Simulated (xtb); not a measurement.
# GFN2-xTB run of CH4Ge (SMILES [CH3][GeH])

Aim: the energy difference between two shapes of CH4Ge at GFN2-xTB, from 2 runs. 

The calculation is run with xtb 6.7.1.

8 further runs of the same task are left out: 8 set aside as unsound or not needed.

**1. Starting point**

The species is CH4Ge (6 atoms), meant as a singlet with charge 0. As SMILES, `[CH3][GeH]`. The shape was relaxed beforehand at GFN2-xTB.

Bond lengths: C1–Ge2 2.022 Å, C1–H3 1.089 Å, C1–H4 1.091 Å, C1–H5 1.089 Å, Ge2–H6 1.631 Å. Angles: C1–Ge2–H6 91.9°, Ge2–C1–H3 110.4°, Ge2–C1–H4 112.2°, Ge2–C1–H5 110.5°, H3–C1–H4 108.1°, H3–C1–H5 107.4°, H4–C1–H5 108.1°.

**2. Energy and gradient at GFN2-xTB**

mol.xyz

```xyz
6

C     -0.079333    -0.402696    -0.398898
Ge     0.864808     0.237006     1.270766
H     -1.155933    -0.433697    -0.237079
H      0.246373    -1.399161    -0.700513
H      0.106491     0.279398    -1.227762
H      0.059693     1.655150     1.247185
```

Run with:

```sh
xtb mol.xyz --grad --json --gfn 2 | tee mol.out
```

Output, cut to the lines that bear on the results:

```text
* xtb version 6.7.1
[...]
          :  # basis functions                  18          :
[...]
          :  # electrons                        12          :
[...]
          :  Hamiltonian                  GFN2-xTB          :
[...]
          :  net charge                          0          :
          :  unpaired electrons                  0          :
[...]
   *** convergence criteria satisfied after 10 iterations ***
[...]
         ::                     SUMMARY                     ::
         :::::::::::::::::::::::::::::::::::::::::::::::::::::
         :: total energy              -6.082537076333 Eh    ::
         :: gradient norm              0.000668667078 Eh/a0 ::
         :: HOMO-LUMO gap              2.859786615075 eV    ::
         ::.................................................::
         :: SCC energy                -6.140039115282 Eh    ::
         :: -> isotropic ES           -0.005592175470 Eh    ::
         :: -> anisotropic ES          0.002696558765 Eh    ::
         :: -> anisotropic XC          0.002197023335 Eh    ::
         :: -> dispersion             -0.002283055049 Eh    ::
         :: repulsion energy           0.057502038949 Eh    ::
         :: add. restraining           0.000000000000 Eh    ::
         :: total charge               0.000000000000 e     ::
         :::::::::::::::::::::::::::::::::::::::::::::::::::::
[...]
         6        2.0000           -0.3665040              -9.9731 (HOMO)
         7                         -0.2614088              -7.1133 (LUMO)
[...]
     #   Z          covCN         q      C6AA      α(0)
     1   6 C        3.649    -0.188    24.567     7.120
     2  32 Ge       1.752     0.229   251.085    33.120
     3   1 H        0.925     0.044     2.395     2.420
     4   1 H        0.924     0.026     2.643     2.542
     5   1 H        0.925     0.044     2.394     2.420
     6   1 H        0.877    -0.155     7.994     4.427
[...]
     #   Z sym  total        # sym  WBO       # sym  WBO       # sym  WBO
 ---------------------------------------------------------------------------
     1   6 C    3.957 --     2 Ge   1.082     4 H    0.965     5 H    0.951
                             3 H    0.951
     2  32 Ge   2.165 --     1 C    1.082     6 H    0.962
     3   1 H    0.998 --     1 C    0.951
     4   1 H    0.999 --     1 C    0.965
     5   1 H    0.998 --     1 C    0.951
     6   1 H    0.976 --     2 Ge   0.962
 ---------------------------------------------------------------------------
[...]
molecular dipole:
                 x           y           z       tot (Debye)
 q only:        0.310      -0.321       0.169
   full:        0.197      -0.468      -0.079       1.305
molecular quadrupole (traceless):
[...]
          | TOTAL ENERGY               -6.082537076333 Eh   |
          | GRADIENT NORM               0.000668667078 Eh/α |
          | HOMO-LUMO GAP               2.859786615075 eV   |
           -------------------------------------------------
[...]
```

Standard error:

```text
normal termination of xtb
```

Wall time 0.059 s (1 thread of Intel Xeon Platinum 8259CL at 2.50GHz (Skylake/Cascade Lake), shared host).

**3. The distorted shape: the charge distribution at GFN2-xTB**

mol.json

```json
{
 "schema_name": "qcschema_molecule",
 "schema_version": 2,
 "symbols": [
  "C",
  "Ge",
  "H",
  "H",
  "H",
  "H"
 ],
 "geometry": [
  -0.16970496,
  -0.76935286,
  -0.78065342,
  1.6558574,
  0.42491248,
  2.41349585,
  -2.22410371,
  -0.81380678,
  -0.42787746,
  0.45860441,
  -2.62804023,
  -1.32809574,
  0.16644897,
  0.51643191,
  -2.36005439,
  0.10888413,
  3.10921364,
  2.35770924
 ],
 "molecular_charge": 0,
 "molecular_multiplicity": 1
}
```

Run with:

```sh
xtb mol.json --ceh --pop --gfn2 | tee run.log
```

Output, cut to the lines that bear on the results:

```text
* xtb version 6.7.1
[...]
          :  # basis functions                  18          :
[...]
          :  # electrons                        12          :
[...]
          :  Hamiltonian                  GFN2-xTB          :
[...]
          :  net charge                          0          :
          :  unpaired electrons                  0          :
[...]
   *** convergence criteria satisfied after 10 iterations ***
[...]
         ::                     SUMMARY                     ::
         :::::::::::::::::::::::::::::::::::::::::::::::::::::
         :: total energy              -6.082122852975 Eh    ::
         :: gradient norm              0.018219410515 Eh/a0 ::
         :: HOMO-LUMO gap              2.852773889085 eV    ::
         ::.................................................::
         :: SCC energy                -6.138303394902 Eh    ::
         :: -> isotropic ES           -0.005750240920 Eh    ::
         :: -> anisotropic ES          0.002969534231 Eh    ::
         :: -> anisotropic XC          0.002264484827 Eh    ::
         :: -> dispersion             -0.002289994426 Eh    ::
         :: repulsion energy           0.056180541927 Eh    ::
         :: add. restraining           0.000000000000 Eh    ::
         :: total charge               0.000000000000 e     ::
         :::::::::::::::::::::::::::::::::::::::::::::::::::::
[...]
         6        2.0000           -0.3670988              -9.9893 (HOMO)
         7                         -0.2622613              -7.1365 (LUMO)
[...]
     #   Z          covCN         q      C6AA      α(0)
     1   6 C        3.641    -0.189    24.631     7.137
     2  32 Ge       1.738     0.233   251.034    33.119
     3   1 H        0.923     0.042     2.427     2.436
     4   1 H        0.926     0.028     2.612     2.527
     5   1 H        0.924     0.043     2.407     2.426
     6   1 H        0.870    -0.157     8.109     4.459
[...]
molecular dipole:
                 x           y           z       tot (Debye)
 q only:        0.329      -0.330       0.183
   full:        0.245      -0.484      -0.030       1.380
molecular quadrupole (traceless):
[...]
          | TOTAL ENERGY               -6.082122852975 Eh   |
          | GRADIENT NORM               0.018219410515 Eh/α |
          | HOMO-LUMO GAP               2.852773889085 eV   |
           -------------------------------------------------
[...]
```

Standard error:

```text
normal termination of xtb
```

Wall time 0.039 s (1 thread of Intel Xeon Platinum 8259CL at 2.50GHz (Skylake/Cascade Lake), shared host).

Atomic charges (e):

```
atom  Mulliken     Ceh
  C1    -0.189  -0.262
 Ge2    +0.233  +0.369
  H3    +0.042  +0.048
  H4    +0.028  +0.020
  H5    +0.043  +0.044
  H6    -0.157  -0.219
```

**4. Results**

At GFN2-xTB:

```
                                       quantity         value
                      first shape: total energy   -6.08254 Eh
                     first shape: dipole moment        1.30 D
                       first shape: HOMO energy      -9.97 eV
                       first shape: LUMO energy      -7.11 eV
                     first shape: HOMO–LUMO gap       2.86 eV
                 first shape: dispersion energy  -5.99 kJ/mol
          first shape: largest force on an atom    0.024 eV/Å
    first shape: mean polarisability (D4 model)    52.0 bohr³
                  distorted shape: total energy   -6.08212 Eh
                 distorted shape: dipole moment        1.38 D
                   distorted shape: HOMO energy      -9.99 eV
                   distorted shape: LUMO energy      -7.14 eV
                 distorted shape: HOMO–LUMO gap       2.85 eV
             distorted shape: dispersion energy  -6.01 kJ/mol
distorted shape: mean polarisability (D4 model)    52.1 bohr³
         energy change with the atoms displaced      0.011 eV
```

In words: With the atoms displaced the energy rises by 0.01 eV (0.3 kcal/mol). Mulliken charges (first shape) run from -0.19 on C1 to +0.23 on Ge2. Mulliken charges (distorted shape) run from -0.19 on C1 to +0.23 on Ge2.
